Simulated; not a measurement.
Run this with the DFT code, driven from Python and show what comes out.

Input file `clh3osesi.xyz`:
```text
7

O    -0.94690    0.84390    0.89420
Si    0.41190   -0.01380    0.50000
Cl    0.00990   -2.05120    0.76540
Se    1.07230    0.37700   -1.67550
H    -1.68020    0.55100    0.23260
H     1.51550    0.42510    1.38000
H    -0.32120   -0.20000   -2.14240
```

`scan.py`:
```python
# -*- coding: utf-8 -*-
"""Potential curve of ClH3OSeSi along one bond."""

import dft as az
import numpy as np

mol = az.Crystal.molecule_from_extxyz("clh3osesi.xyz")

symbols = [site.symbol for site in mol.cartesian_sites]
start = np.array([site.position_ang for site in mol.cartesian_sites])
axis = (start[4] - start[0]) / np.linalg.norm(start[4] - start[0])
moving = [4]
lengths, energies = [0.88, 0.95, 1.03, 1.13, 1.29, 1.55, 1.85, 2.27], []
for length in lengths:
    xyz = start.copy()
    xyz[moving] += (length - np.linalg.norm(start[4] - start[0])) * axis
    point = az.Crystal.molecule()
    for symbol, place in zip(symbols, xyz):
        point = point.atom(symbol, place.tolist())
    calculation = point.calculation().basis(gaussian="def2-SVP").functional("hf").spin("collinear")
    data = calculation.run(threads=1).report
    energies.append(data["free_energy_ev"])
    print(f"r = {length:6.3f} A  E = {energies[-1]:.5f} eV  <S^2> = {abs(data['mean_field']['state']['spin_squared']):.3f}")

print("energy above the lowest point (eV):", [round(e - min(energies), 3) for e in energies])
```

`python scan.py` gives:
```text
r =  0.880 A  E = -87740.43479 eV  <S^2> = 0.000
r =  0.950 A  E = -87740.60305 eV  <S^2> = 0.000
r =  1.030 A  E = -87740.44081 eV  <S^2> = 0.000
r =  1.130 A  E = -87739.93969 eV  <S^2> = 0.000
r =  1.290 A  E = -87738.84807 eV  <S^2> = 0.000
r =  1.550 A  E = -87737.30474 eV  <S^2> = 0.462
r =  1.850 A  E = -87736.78793 eV  <S^2> = 0.827
r =  2.270 A  E = -87736.66078 eV  <S^2> = 0.965
energy above the lowest point (eV): [0.168, 0.0, 0.162, 0.663, 1.755, 3.298, 3.815, 3.942]
```

Notes:
- Total energies depend on the basis set; only differences at equal settings carry meaning.
- The rest of the molecule is held rigid at a force-field or estimated start geometry, and the basis set is modest; single-reference methods fail as a bond breaks.
- The expectation value of S² is noticeably off S(S+1) in at least one run, so that state is spin-contaminated.
- Hartree-Fock leaves correlation out, so bond, atomisation and ionisation energies come out well too low.
- Timing: 49 s on 1 thread of Arm Neoverse V2, on a shared host, peak memory 0.42 GiB.
